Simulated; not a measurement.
# ErAuO3: from a guess to a relaxed structure

Where does this trial cell of ErAuO3 go when cell and atoms are let free?

Computed with an electronic-structure code (DFT PBE, scalar-relativistic, plane waves, PAW; 4f electrons in the core of a trivalent norm-conserving potential, unless a step's input says otherwise).

**1. The system as given**

The structure is tetragonal, space group P4/mmm (No. 123). Conventional cell: a = 4.070 Å, b = 4.070 Å, c = 5.218 Å, α = 90.00°, β = 90.00°, γ = 90.00°. Around Er (site symmetry 4/mmm) lie 2 Au at 2.61 Å. Around Au (site symmetry 4/mmm) lie 4 O at 2.04 Å. Around O (site symmetry 4/mmm) lie 4 O at 2.04 Å. O (site symmetry mmm) has 2 Au at 2.04 Å and 2 O at 2.04 Å in its first shell of neighbours.

Structure file:

```cif
data_structure
_symmetry_space_group_name_H-M 'P 1'
_symmetry_Int_Tables_number 1
_cell_length_a 4.0704
_cell_length_b 4.0704
_cell_length_c 5.2178
_cell_angle_alpha 90.000
_cell_angle_beta 90.000
_cell_angle_gamma 90.000
_cell_volume 86.45
loop_
_atom_site_label
_atom_site_type_symbol
_atom_site_fract_x
_atom_site_fract_y
_atom_site_fract_z
_atom_site_occupancy
Er1 Er 0.50000 0.50000 0.00000 1
Au1 Au 0.50000 0.50000 0.50000 1
O1 O 0.00000 0.00000 0.50000 1
O2 O 0.00000 0.50000 0.50000 1
O3 O 0.50000 0.00000 0.50000 1
```

A structure generator made this guess: random cell by space group and Wyckoff sites (P4/mmm, No. 123). Its size is a rough estimate.

**2. A first look at the guess**

input.yaml reads:

```yaml
crystal:
  lattice:
    - [4.07040328, 0.0, 0.0]
    - [0.0, 4.07040328, 0.0]
    - [0.0, 0.0, 5.21784498]
  atoms:
    - { symbol: Er, position: [0.5, 0.5, 0.0] }
    - { symbol: Au, position: [0.5, 0.5, 0.5] }
    - { symbol: O, position: [0.0, 0.0, 0.5] }
    - { symbol: O, position: [0.0, 0.5, 0.5] }
    - { symbol: O, position: [0.5, 0.0, 0.5] }
basis:
  ecutwfc: 770
kpoints:
  mp_grid: { grid: [4, 4, 4] }
hamiltonian:
  xc: pbe
  pseudopotentials:
    kind: paw
    paw: { Er: "pseudopotentials/pbe/nc/lanthanide_3plus/Er.nc.paw" }
scf:
  occupations: { method: gaussian, width: 0.1 }
  lower_state_search: "off"
output:
  forces: true
  stress: true
  eigenvalues: true
```

Launch:

```bash
$ dft run input.yaml --threads 1 --pin off --max-ram 2560MiB --backend cpu --events-out ev --progress --plain --runs-dir out
```

The log of the run, cut to the lines that bear on the results:

```text
Warning: RAYON_NUM_THREADS=1 ignored (pool sized by the plan → 1); use --threads N
Er: read from a norm-conserving record beside PAW files; such a site has no one-centre terms, and under a hybrid no exact exchange with its core (scaled_semilocal), whatever hamiltonian.pseudopotentials.frozen_core_exchange says
[...]
Pseudopotentials: kind: paw
Pseudopotential: Er, nc, valence charge 11, recommended cutoff 761.918815 eV (normal), <dir>
Pseudopotential: Au, paw, valence charge 19, recommended cutoff 420 eV (normal), Au.paw
Pseudopotential: O, paw, valence charge 6, recommended cutoff 420 eV (normal), O.paw
Functional definition: PBE
[...]
Crystal: 5 atoms, lattice volume = 86.450 Å³
[...]
SCF converged after 16 iterations
Free energy (F): -16068.623309 eV
[...]
E sigma→0 (E₀):  -16068.607951 eV
Entropy (-TS):   -0.030717 eV (-6.143 meV/atom)
Fermi energy:    9.597026 eV
[...]
--- Forces (eV/Å), atoms counted from 1 ---
  atom   1  Er    -0.00000000     0.00000000     0.00000000
  atom   2  Au     0.00000000    -0.00000000     0.00000000
  atom   3  O     -0.00000000     0.00000000     0.00000000
  atom   4  O      0.00000000     0.00000000     0.00000000
  atom   5  O      0.00000000     0.00000000     0.00000000
[...]
--- Stress (GPa, compression-positive) ---
       11.055439       0.000000       0.000000
        0.000000      11.055439       0.000000
        0.000000       0.000000      10.929249
  P = ⅓ Tr σ = 11.0134 GPa (110.134 kbar)
--- Band table (eV; the first three rows and the last of 18) ---
[...]
```

It took 9.5 s on 1 thread of Arm Neoverse V1, shared host; peak memory 0.41 GiB.

From the probe: pressure 11.0 GPa, largest force 0.00 eV/Å, gap on this mesh none (metal). A guess like this is first relaxed loosely on the coarse mesh.

**3. Spin check on a coarse mesh**

Edit input.yaml of step 2 so:

```diff
@@ -7,3 +7,3 @@
     - { symbol: Er, position: [0.5, 0.5, 0.0] }
-    - { symbol: Au, position: [0.5, 0.5, 0.5] }
+    - { symbol: Au, position: [0.5, 0.5, 0.5], spin: 1.0 }
     - { symbol: O, position: [0.0, 0.0, 0.5] }
@@ -27 +27,4 @@
   eigenvalues: true
+  populations: true
+magnetization:
+  spin_polarized: true
```

Launch:

```bash
$ dft run input.yaml --threads 1 --pin off --max-ram 2560MiB --backend cpu --events-out ev --progress --plain --runs-dir out
```

The log of the run, cut to the lines that bear on the results:

```text
[...]
SCF converged after 21 iterations
Magnetization: 0.2997 μB (24.1498 up, 23.8502 down)
Absolute magnetization: 0.3029 μB (∫|ρ↑−ρ↓|, with the PAW one-centre terms)
Spin contamination: 0.0123 ħ² per cell (⟨S²⟩ above its minimum at these occupations)
[...]
        0.000000      10.960974       0.000000
        0.000000       0.000000      10.800742
  P = ⅓ Tr σ = 10.9076 GPa (109.076 kbar)
--- Band table (eV; the first three rows and the last of 36) ---
[...]
--- Löwdin populations: 5 sites ---
  site symbol       q [e]    m [muB]
     0     Er     10.4674     0.0195
     1     Au     17.8024     0.0198
     2      O      6.3555     0.1525
     3      O      6.5775     0.0541
     4      O      6.5775     0.0541
  spilling = 0.004575 (of n_electrons = 48.000000)
```

Wall time 27 s (1 thread of Arm Neoverse V1, shared host); peak memory 0.52 GiB.

Site by site:

| atom | moment in the atom's sphere (μB) | Löwdin electrons |
| --- | --- | --- |
| Er1 | 0.01 | 10.47 |
| Au2 | 0.02 | 17.80 |
| O3 | 0.14 | 6.36 |
| O4 | 0.05 | 6.58 |
| O5 | 0.05 | 6.58 |

The Löwdin counts miss 0.22 of the 48 electrons, which the atomic orbitals do not span, so they are no charges.

The same cell is solved with trial moments on Au. The largest site moment that stays is 0.14 μB and the cell's total 0.30 μB. The workflow keeps spin only above 0.25 μB on a site, so the next run goes without spin.

(Part 1 of 4 ends here.)
